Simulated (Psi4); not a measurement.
**CHBrF2 (bromodifluoromethane) at PBE0/def2-TZVPPD (density fitting, sweep point 5)**

Aim: the energy change on altering one bond length of CHBrF2 (bromodifluoromethane) at PBE0/def2-TZVPPD (density fitting, sweep point 5), from 2 runs. The job is set up through a Python script.

The calculation is run with Psi4 1.11.

## 1. Starting point

The species is CHBrF2 (5 atoms), meant as a singlet with charge 0. As SMILES, `FC(F)Br`. The coordinates come from a PBE0-D4/def2-TZVP relaxation.

Bond lengths: F1–C2 1.332 Å, C2–F3 1.332 Å, C2–Br4 1.938 Å, C2–H5 1.090 Å. Angles: F1–C2–F3 108.5°, F1–C2–Br4 109.7°, F3–C2–Br4 109.7°, F1–C2–H5 110.3°, F3–C2–H5 110.3°, Br4–C2–H5 108.2°.

## 2. A single-point energy at PBE0/def2-TZVPPD (density fitting, sweep point 5)

Input file chbrf2.py:

```python
import psi4

psi4.set_memory(1600000000)
psi4.set_num_threads(1)
psi4.set_output_file('run.log', False)

mol = psi4.geometry("""
0 1
F      0.174340    -0.623850     1.201130
C      0.141760     0.019230     0.034970
F      0.707870    -0.753840    -0.890480
Br    -1.695370     0.389750    -0.456680
H      0.671400     0.968700     0.111060
symmetry c1
""")

options = {'basis': 'def2-TZVPPD', 'reference': 'rks', 'puream': True, 'scf_type': 'df', 'dft_radial_points': 99, 'dft_spherical_points': 590}
psi4.set_options(options)

result = psi4.energy("pbe0")
print('E =', round(result, 9))
```

The run is started by

```sh
python chbrf2.py
```

run.log (excerpt; [...] marks lines left out):

```text
[...]
  Running in c1 symmetry.
[...]
  Nuclear repulsion =  258.805637758764249
[...]
  Multiplicity = 1
[...]
  Nalpha       = 30
  Nbeta        = 30
[...]
    Number of basis functions: 191
[...]
   @DF-RKS iter   1: -2811.78902564171722   -1.34625e+00   7.99281e-03 DIIS/ADIIS
[...]
   @DF-RKS iter   8: -2812.11820314571196   -8.32929e-08   4.12493e-07 DIIS
[...]
    Orbital Energies [Eh]
    ---------------------
    Doubly Occupied:
       1A   -483.279298     2A    -62.679001     3A    -56.452678
       4A    -56.449184     5A    -56.449155     6A    -24.820253
       7A    -24.820247     8A    -10.453681     9A     -8.797735
      10A     -6.608697    11A     -6.597565    12A     -6.597453
      13A     -2.694405    14A     -2.691134    15A     -2.691047
      16A     -2.681941    17A     -2.681941    18A     -1.338754
      19A     -1.275334    20A     -0.848149    21A     -0.725864
      22A     -0.616047    23A     -0.610669    24A     -0.566044
      25A     -0.484343    26A     -0.465057    27A     -0.460564
      28A     -0.382000    29A     -0.326715    30A     -0.325818
[...]
  @DF-RKS Final Energy: -2812.11820314571196
   => Energetics <=
    Nuclear Repulsion Energy =            258.8056377587642487
    One-Electron Energy =               -4427.8845138325050357
    Two-Electron Energy =                1445.6833779979001520
    DFT Exchange-Correlation Energy =     -88.7227050698709832
    Empirical Dispersion Energy =           0.0000000000000000
    VV10 Nonlocal Energy =                  0.0000000000000000
    Total Energy =                      -2812.1182031457115045
[...]
 Multipole Moments:
 ------------------------------------------------------------------------------------
     Multipole            Electronic (a.u.)      Nuclear  (a.u.)        Total (a.u.)
 ------------------------------------------------------------------------------------
 L = 1.  Multiply by 2.5417464519 to convert [e a0] to [Debye]
 Dipole X            :         -5.5577107            5.8091843            0.2514736
 Dipole Y            :          1.1324960           -0.6585486            0.4739474
 Dipole Z            :         -1.4880341            1.5227463            0.0347121
 Magnitude           :                                                    0.5376523
[...]
```

The script printed:

```text
E = -2812.118203146
```

It took 25 s on 1 thread of Intel Xeon at 2.70GHz, shared host; peak memory 1 GiB.

## 3. The distorted shape at the same level

Input file chbrf2.py:

```python
import psi4

psi4.set_memory('1600 MB')
psi4.set_num_threads(1)
psi4.set_output_file('run.log', False)

m = psi4.geometry("""
0 1
F      0.541723    -0.697945     1.299449
C      0.509143    -0.054865     0.133289
F      1.075253    -0.827935    -0.792161
Br    -1.695370     0.389750    -0.456680
H      1.038783     0.894605     0.209379
symmetry c1
""")

psi4.set_options({
    'basis': 'def2-TZVPPD',
    'puream': True,
    'scf_type': 'df',
    'dft_radial_points': 99,
    'dft_spherical_points': 590,
})

e_tot, wfn = psi4.energy('pbe0', molecule=m, return_wfn=True)
print(f'pbe0 energy: {e_tot:.10f} Eh')
for k, v in sorted(psi4.core.scalar_variables().items()):
    print(f'{k:45s} {v:18.10f}')
```

The run is started by

```sh
python chbrf2.py
```

run.log (excerpt; [...] marks lines left out):

```text
[...]
  Running in c1 symmetry.
[...]
  Nuclear repulsion =  234.178256357505262
[...]
  Multiplicity = 1
[...]
  Nalpha       = 30
  Nbeta        = 30
[...]
    Number of basis functions: 191
[...]
   @DF-RKS iter   1: -2811.71755379939577   -1.55674e+00   8.15456e-03 DIIS/ADIIS
[...]
   @DF-RKS iter   9: -2812.09048298217022   -2.87323e-08   1.38473e-07 DIIS
[...]
    Orbital Energies [Eh]
    ---------------------
    Doubly Occupied:
       1A   -483.267123     2A    -62.665628     3A    -56.439710
       4A    -56.435805     5A    -56.435803     6A    -24.845304
       7A    -24.845298     8A    -10.480630     9A     -8.782921
      10A     -6.594260    11A     -6.582365    12A     -6.582359
      13A     -2.679448    14A     -2.676256    15A     -2.676252
      16A     -2.666597    17A     -2.666597    18A     -1.357001
      19A     -1.294588    20A     -0.793923    21A     -0.747359
      22A     -0.628954    23A     -0.626728    24A     -0.575471
      25A     -0.500578    26A     -0.478776    27A     -0.474235
      28A     -0.359278    29A     -0.310032    30A     -0.309820
[...]
  @DF-RKS Final Energy: -2812.09048298217022
   => Energetics <=
    Nuclear Repulsion Energy =            234.1782563575052620
    One-Electron Energy =               -4378.8137471278896555
    Two-Electron Energy =                1421.1829179757169186
    DFT Exchange-Correlation Energy =     -88.6379101875031097
    Empirical Dispersion Energy =           0.0000000000000000
    VV10 Nonlocal Energy =                  0.0000000000000000
    Total Energy =                      -2812.0904829821706699
[...]
 Multipole Moments:
 ------------------------------------------------------------------------------------
     Multipole            Electronic (a.u.)      Nuclear  (a.u.)        Total (a.u.)
 ------------------------------------------------------------------------------------
 L = 1.  Multiply by 2.5417464519 to convert [e a0] to [Debye]
 Dipole X            :         -6.0869061            6.8126883            0.7257822
 Dipole Y            :          1.2019697           -0.8609385            0.3410312
 Dipole Z            :         -1.6273427            1.7913039            0.1639612
 Magnitude           :                                                    0.8185018
[...]
```

Standard output:

```text
pbe0 energy: -2812.0904829822 Eh
CURRENT ENERGY                                  -2812.0904829822
CURRENT REFERENCE ENERGY                        -2812.0904829822
DD SOLVATION ENERGY                                 0.0000000000
DFT FUNCTIONAL TOTAL ENERGY                     -2812.0904829822
DFT TOTAL ENERGY                                -2812.0904829822
DFT VV10 ENERGY                                     0.0000000000
DFT XC ENERGY                                     -88.6379101875
GRID ELECTRONS ALPHA                               29.9999999095
GRID ELECTRONS BETA                                29.9999999095
GRID ELECTRONS TOTAL                               59.9999998191
NUCLEAR REPULSION ENERGY                          234.1782563575
ONE-ELECTRON ENERGY                             -4378.8137471279
PCM POLARIZATION ENERGY                             0.0000000000
PE ENERGY                                           0.0000000000
SCF ITERATION ENERGY                            -2812.0904829822
SCF ITERATIONS                                      9.0000000000
SCF TOTAL ENERGY                                -2812.0904829822
TWO-ELECTRON ENERGY                              1421.1829179757
XC GRID RADIAL POINTS                              99.0000000000
XC GRID SPHERICAL POINTS                          590.0000000000
XC GRID TOTAL POINTS                           283038.0000000000
```

It took 25 s on 1 thread of Intel Xeon at 2.70GHz, shared host; peak memory 0.99 GiB.

## 4. Summary of results

Level: PBE0/def2-TZVPPD (density fitting, sweep point 5).

| quantity | value |
| --- | --- |
| first shape: total energy | -2812.11820 Eh |
| first shape: dipole moment | 1.37 D |
| first shape: HOMO energy | -8.87 eV |
| first shape: LUMO energy | -0.71 eV |
| first shape: HOMO–LUMO gap | 8.16 eV |
| distorted shape: total energy | -2812.09048 Eh |
| distorted shape: dipole moment | 2.08 D |
| distorted shape: HOMO energy | -8.43 eV |
| distorted shape: LUMO energy | -2.87 eV |
| distorted shape: HOMO–LUMO gap | 5.56 eV |
| energy change with the C2–Br4 bond stretched from 1.938 to 2.325 Å | 0.754 eV |

With the C2–Br4 bond stretched from 1.938 to 2.325 Å the energy rises by 0.75 eV (17.4 kcal/mol).
